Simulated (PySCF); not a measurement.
# M06-2X/STO-3G run of As2 (SMILES [As]#[As])

Aim: the vertical singlet–triplet gap of As2 at M06-2X/STO-3G, from 2 runs. The job is set up through a Python script.

Program for the calculation: PySCF 2.14.0.

8 further runs of the same task are left out: 2 that didn't finish, 6 set aside as unsound or not needed.

## (1) The structure to begin with

As2: 2 atoms, total charge 0, spin state singlet. As SMILES, `[As]#[As]`. The shape is that of a PBE0-D4/def2-TZVP optimisation.

Bond lengths: As1–As2 2.089 Å.

## (2) The energy at M06-2X/STO-3G

Contents of input.py:

```python
from pyscf import gto, dft

system = gto.Mole()
system.atom = '''
As       0.000000       0.000000       0.002480
As       0.000000       0.000000       2.091490
'''
system.basis = 'sto-3g'
system.charge = 0
system.verbose = 3
system.max_memory = 1860
system.build()

ks = dft.RKS(system, xc='m06-2x')
ks.grids.level = 5
ks.conv_tol = 1e-10
ks.kernel()
if not ks.converged:
    ks = ks.newton().run(ks.mo_coeff, ks.mo_occ)

e_final = ks.e_tot
print('Final energy', e_final)
```

Started as:

```
$ OMP_NUM_THREADS=1 python input.py
```

The program printed:

```text
converged SCF energy = -4421.16959922629
Final energy -4421.1695992262885
```

Wall time 2.8 s (1 thread of Arm Neoverse V2, shared host); peak memory 0.24 GiB.

## (3) The triplet

Contents of run.py:

```python
from pyscf import gto, dft

mol = gto.M(
    atom='''
As     0.000000     0.000000     0.004687
As     0.000000     0.000000     3.952343
''',
    max_memory=1860,
    unit='bohr',
    verbose=4,
    basis='sto-3g',
    spin=2,
)

calc0 = dft.UKS(mol, xc='m06-2x')
calc0.conv_tol = 1e-10
calc0.grids.level = 5
calc0.kernel()
if not calc0.converged:
    calc0 = calc0.newton().run(calc0.mo_coeff, calc0.mo_occ)

energy = calc0.e_tot
print('Final energy', energy)
```

Started as:

```
$ OMP_NUM_THREADS=1 python run.py
```

The program printed:

```text
PySCF version 2.14.0

[INPUT] num. atoms = 2
[INPUT] num. electrons = 66
[INPUT] charge = 0
[INPUT] spin (= nelec alpha-beta = 2S) = 2
[INPUT] symmetry False subgroup None
[INPUT] Mole.unit = bohr
[INPUT] Symbol           X                Y                Z      unit          X                Y                Z       unit  Magmom
[INPUT]  1 As     0.000000000000   0.000000000000   0.002480253588 AA    0.000000000000   0.000000000000   0.004687000000 Bohr   0.0
[INPUT]  2 As     0.000000000000   0.000000000000   2.091489845339 AA    0.000000000000   0.000000000000   3.952343000000 Bohr   0.0

nuclear repulsion = 275.859902686556
number of shells = 16
number of NR pGTOs = 108
number of NR cGTOs = 36
basis = sto-3g
ecp = {}

[... 33 lines left out ...]
[... the frontier-level lines of each cycle are left out ...]
[... 1 line left out ...]
[... 1 line left out ...]
[... 34 lines left out ...]
converged SCF energy = -4421.07329093111  <S^2> = 2.0005233  2S+1 = 3.0003489
Final energy -4421.073290931108
```

It took 6.3 s on 1 thread of Arm Neoverse V2, shared host; peak memory 0.24 GiB.

## (4) Summary of results

At M06-2X/STO-3G:

| quantity | value |
| --- | --- |
| singlet: total energy | -4421.16960 Eh |
| singlet: dipole moment | 0.00 D |
| singlet: HOMO energy | -5.45 eV |
| singlet: LUMO energy | 1.85 eV |
| singlet: HOMO–LUMO gap | 7.30 eV |
| triplet: total energy | -4421.07329 Eh |
| triplet: dipole moment | 0.00 D |
| triplet: HOMO energy (highest over α and β) | -2.81 eV |
| triplet: LUMO energy (lowest over α and β) | -0.58 eV |
| triplet: ⟨S²⟩ | 2.001 |
| vertical energy of the triplet above the singlet | 2.621 eV |

In words: At this shape the triplet lies 2.62 eV (60 kcal/mol) above the singlet. In a minimal basis such a difference can be off by several eV, whatever the method.
